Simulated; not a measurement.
# ZrTiAu4: the cost of one run

Method: DFT PBE, scalar-relativistic, plane waves, PAW.

3 further runs of the same task are left out: 3 that didn't finish.

## (1) The structure to begin with

Symmetry: F-43m, No. 216, cubic system. Conventional cell: a = 7.583 Å, b = 7.583 Å, c = 7.583 Å, α = 90.00°, β = 90.00°, γ = 90.00°. Around Zr (site symmetry -43m) lie 12 W at 3.14 Å and 4 Ti at 3.28 Å. Around Ti (site symmetry -43m) lie 12 W at 3.14 Å and 4 Zr at 3.28 Å. W (site symmetry 3m) has 6 W at 2.68 Å as nearest neighbours.

Structure file:

```cif
data_structure
_symmetry_space_group_name_H-M 'F-43m'
_symmetry_Int_Tables_number 216
_cell_length_a 7.5826
_cell_length_b 7.5826
_cell_length_c 7.5826
_cell_angle_alpha 90.000
_cell_angle_beta 90.000
_cell_angle_gamma 90.000
_cell_volume 435.97
loop_
_atom_site_label
_atom_site_type_symbol
_atom_site_symmetry_multiplicity
_atom_site_Wyckoff_symbol
_atom_site_fract_x
_atom_site_fract_y
_atom_site_fract_z
_atom_site_occupancy
Zr1 Zr 4 a 0.00000 0.00000 0.00000 1
Ti1 Ti 4 c 0.25000 0.25000 0.25000 1
W1 W 16 e 0.37506 0.12494 0.87506 1
```

The structure comes from the Materials Project (structure only).

## (2) Substitution of an element, cell strained: W → Au, first probe

The change: Au takes all sites of W, and lengths are scaled by 0.937 as a first guess of the size; strain xx, yy, zz, yz, xz, xy = -1.7, -1.7, -1.7, +0.0, +0.0, +0.0 %; atoms moved by 0.15 Å root mean square, at most 0.18 Å.

Contents of input.yaml:

```yaml
crystal:
  lattice:
    - [0.0, 3.4886849581, 3.4886849581]
    - [3.4886849581, 0.0, 3.4886849581]
    - [3.4886849581, 3.4886849581, 0.0]
  atoms:
    - { symbol: Zr, position: [0.0, 0.0, 0.0] }
    - { symbol: Ti, position: [0.75, 0.75, 0.75] }
    - { symbol: Au, position: [0.3890436998, 0.3890436998, 0.3890436998] }
    - { symbol: Au, position: [0.8328689007, 0.3890436998, 0.3890436998] }
    - { symbol: Au, position: [0.3890436998, 0.3890436998, 0.8328689007] }
    - { symbol: Au, position: [0.3890436998, 0.8328689007, 0.3890436998] }
basis:
  ecutwfc: 420
kpoints:
  mp_grid: { grid: [4, 4, 4] }
hamiltonian:
  xc: pbe
scf:
  occupations: { method: gaussian, width: 0.1 }
output:
  forces: true
  stress: true
  eigenvalues: true
```

The run is started by

```bash
> dft run input.yaml --threads 1 --pin off --max-ram 1331MiB --backend cpu --events-out ev --progress --plain --runs-dir out
```

Q: Estimate wall time and peak memory on 1 thread of an Arm CPU, shared host.

About 7.2 s, with a peak of 0.41 GiB.
